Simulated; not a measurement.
# Li7H8S8: the cost of one run

Program: an electronic-structure code. Level of theory: DFT PBE, plane waves, PAW, scalar-relativistic, no spin polarisation. These are calculated values, not measurements.

## (1) Starting point

The cell holds 23 atoms (H8Li7S8): a = 7.326 Å, b = 7.326 Å, c = 7.911 Å, α = 90.00°, β = 90.00°, γ = 114.51°.

Coordinates:

```xyz
23
Lattice="-6.1621 -3.9627 0.0000 6.1621 -3.9627 0.0000 0.0000 0.0000 7.9111" Properties=species:S:1:pos:R:3 pbc="T T T"
Li    1.5396   -1.9939    1.9661
Li   -1.5396   -5.9566    1.9661
Li   -1.5396   -5.9314    5.9216
H     0.0000   -3.9210    7.3900
H     0.0000   -0.0417    3.4344
H    -3.0811   -4.4579    3.9480
H     3.0811   -3.4675    7.9035
S     0.0000   -3.9502    6.0346
S     0.0000   -0.0125    2.0790
S    -3.0811   -5.8133    3.9523
S     3.0811   -2.1120    7.9079
Li    1.5396   -5.9566    1.9661
Li   -1.5396   -1.9939    1.9661
Li   -1.5396   -1.9688    5.9216
Li    1.5396   -5.9314    5.9216
H     0.0000   -7.8836    7.3900
H     0.0000   -4.0043    3.4344
H     3.0811   -4.4579    3.9480
H    -3.0811   -3.4675    7.9035
S     0.0000   -7.9128    6.0346
S     0.0000   -3.9751    2.0790
S     3.0811   -5.8133    3.9523
S    -3.0811   -2.1120    7.9079
```

## (2) Run 1

150 steps of 0.5 fs under a Langevin thermostat at 1200 K.

input.yaml

```yaml
accuracy: low
crystal:
  lattice:
    - [-6.162146, -3.962657, 0.0]
    - [6.162146, -3.962657, 0.0]
    - [0.0, 0.0, 7.911094]
  atoms:
    - { symbol: Li, position: [0.1266654, 0.3765059, 0.248523] }
    - { symbol: Li, position: [0.8765059, 0.6266654, 0.248523] }
    - { symbol: Li, position: [0.8733346, 0.6234941, 0.748523] }
    - { symbol: H, position: [0.4947417, 0.4947417, 0.9341307] }
    - { symbol: H, position: [0.0052583, 0.0052583, 0.4341307] }
    - { symbol: H, position: [0.8124833, 0.3124833, 0.4990425] }
    - { symbol: H, position: [0.1875167, 0.6875167, 0.9990425] }
    - { symbol: S, position: [0.4984262, 0.4984262, 0.762798] }
    - { symbol: S, position: [0.0015738, 0.0015738, 0.262798] }
    - { symbol: S, position: [0.9835164, 0.4835164, 0.4995907] }
    - { symbol: S, position: [0.0164836, 0.5164836, 0.9995907] }
    - { symbol: Li, position: [0.6266654, 0.8765059, 0.248523] }
    - { symbol: Li, position: [0.3765059, 0.1266654, 0.248523] }
    - { symbol: Li, position: [0.3733346, 0.1234941, 0.748523] }
    - { symbol: Li, position: [0.6234941, 0.8733346, 0.748523] }
    - { symbol: H, position: [0.9947417, 0.9947417, 0.9341307] }
    - { symbol: H, position: [0.5052583, 0.5052583, 0.4341307] }
    - { symbol: H, position: [0.3124833, 0.8124833, 0.4990425] }
    - { symbol: H, position: [0.6875167, 0.1875167, 0.9990425] }
    - { symbol: S, position: [0.9984262, 0.9984262, 0.762798] }
    - { symbol: S, position: [0.5015738, 0.5015738, 0.262798] }
    - { symbol: S, position: [0.4835164, 0.9835164, 0.4995907] }
    - { symbol: S, position: [0.5164836, 0.0164836, 0.9995907] }
total_charge: -1
basis:
  ecutwfc: 420.0
kpoints:
  mp_grid: { grid: [2, 2, 2] }
hamiltonian:
  xc: pbe
scf:
  occupations: { method: fermi_dirac, width: 0.05 }
  lower_state_search: "off"
md:
  timestep: 0.5
  n_steps: 150
  ensemble: nvt_langevin
  temperature: 1200.0
  initial_velocities: maxwell_boltzmann
  seed: 166805
  friction: 0.01
```

Launch:

```console
dft run input.yaml --threads 1 --pin off --max-ram 3072MiB --backend cpu --events-out ev --progress --plain --runs-dir out
```

**Question.** How long does this run take on 1 thread of Arm Neoverse V2, shared host, and how much memory does it need?

About 12 min, with a peak of 0.69 GiB.
